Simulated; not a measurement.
**BPd2I3: a trial structure relaxed**

Aim: relax a trial structure of BPd2I3 and see where it ends.

Computed with an electronic-structure code (DFT PBE, scalar-relativistic, plane waves, PAW, unless a step's input says otherwise).

2 further runs of the same task are left out: 1 that didn't finish, 1 set aside as unsound or not needed.

### 1 Starting point

It takes space group P6/mmm (No. 191, hexagonal). The conventional cell has a = 7.051 Å, b = 7.051 Å, c = 7.881 Å, α = 90.00°, β = 90.00°, γ = 120.00°. B (site symmetry 6/mmm) is surrounded by 2 Pd at 1.19 Å. Around Pd (site symmetry 6mm) lie 1 B at 1.19 Å. I (site symmetry 6/mmm) is surrounded by 2 Pd at 2.75 Å. I (site symmetry -6m2) is surrounded by 6 I at 4.07 Å.

Structure file:

```
CELL_PARAMETERS angstrom
7.05064 0.00000 0.00000
-3.52532 6.10603 0.00000
0.00000 0.00000 7.88076
ATOMIC_POSITIONS crystal
B 0.00000 0.00000 0.00000
Pd 0.00000 0.00000 0.84886
Pd 0.00000 0.00000 0.15114
I 0.00000 0.00000 0.50000
I 0.33333 0.66667 0.50000
I 0.66667 0.33333 0.50000
```

Recipe of the guess: random cell by space group and Wyckoff sites (P6/mmm, No. 191). Its size is a rough estimate.

### 2 Probe: one point on a coarse mesh

Input file input.yaml:

```yaml
crystal:
  lattice:
    - [7.05063697, 0.0, 0.0]
    - [-3.52531849, 6.10603073, 0.0]
    - [0.0, 0.0, 7.88075677]
  atoms:
    - { symbol: B, position: [0.0, 0.0, 0.0] }
    - { symbol: Pd, position: [0.0, 0.0, 0.84885669] }
    - { symbol: Pd, position: [0.0, 0.0, 0.15114331] }
    - { symbol: I, position: [0.0, 0.0, 0.5] }
    - { symbol: I, position: [0.33333333, 0.66666667, 0.5] }
    - { symbol: I, position: [0.66666667, 0.33333333, 0.5] }
basis:
  ecutwfc: 420
kpoints:
  mp_grid: { grid: [3, 3, 2] }
hamiltonian:
  xc: pbe
scf:
  occupations: { method: gaussian, width: 0.1 }
  lower_state_search: "off"
output:
  forces: true
  stress: true
  eigenvalues: true
```

The run is started by

```
dft run input.yaml --threads 1 --pin off --max-ram 2560MiB --backend cpu --events-out ev --progress --plain --runs-dir out
```

What it wrote, shortened:

```text
[...]
SCF converged after 12 iterations
Free energy (F): -36608.959240 eV
[...]
E sigma→0 (E₀):  -36608.946922 eV
Entropy (-TS):   -0.024636 eV (-4.106 meV/atom)
Fermi energy:    0.525294 eV
[...]
--- Forces (eV/Å), atoms counted from 1 ---
  atom   1  B     -0.00000000     0.00000000     0.00000000
  atom   2  Pd    -0.00000000     0.00000000   -72.49874651
  atom   3  Pd     0.00000000     0.00000000    72.49874651
  atom   4  I     -0.00000000     0.00000000     0.00000000
  atom   5  I      0.00000000    -0.00000000    -0.00000000
  atom   6  I     -0.00000000     0.00000000     0.00000000
[...]
--- Stress (GPa, compression-positive) ---
       -1.344443       0.000000      -0.000000
       -0.000000      -1.344443       0.000000
       -0.000000       0.000000      83.781435
  P = ⅓ Tr σ = 27.0309 GPa (270.309 kbar)
--- Band table (eV; the first three rows and the last of 6) ---
[...]
```

Wall time 4.9 s (1 thread of Intel Xeon 6975P-C (Granite Rapids), shared host); peak memory 0.57 GiB.

The probe gives pressure 27.0 GPa, largest force 72.50 eV/Å, gap on this mesh none (metal). A guess like this is first relaxed loosely on the coarse mesh.

[end of part 1 of 3]
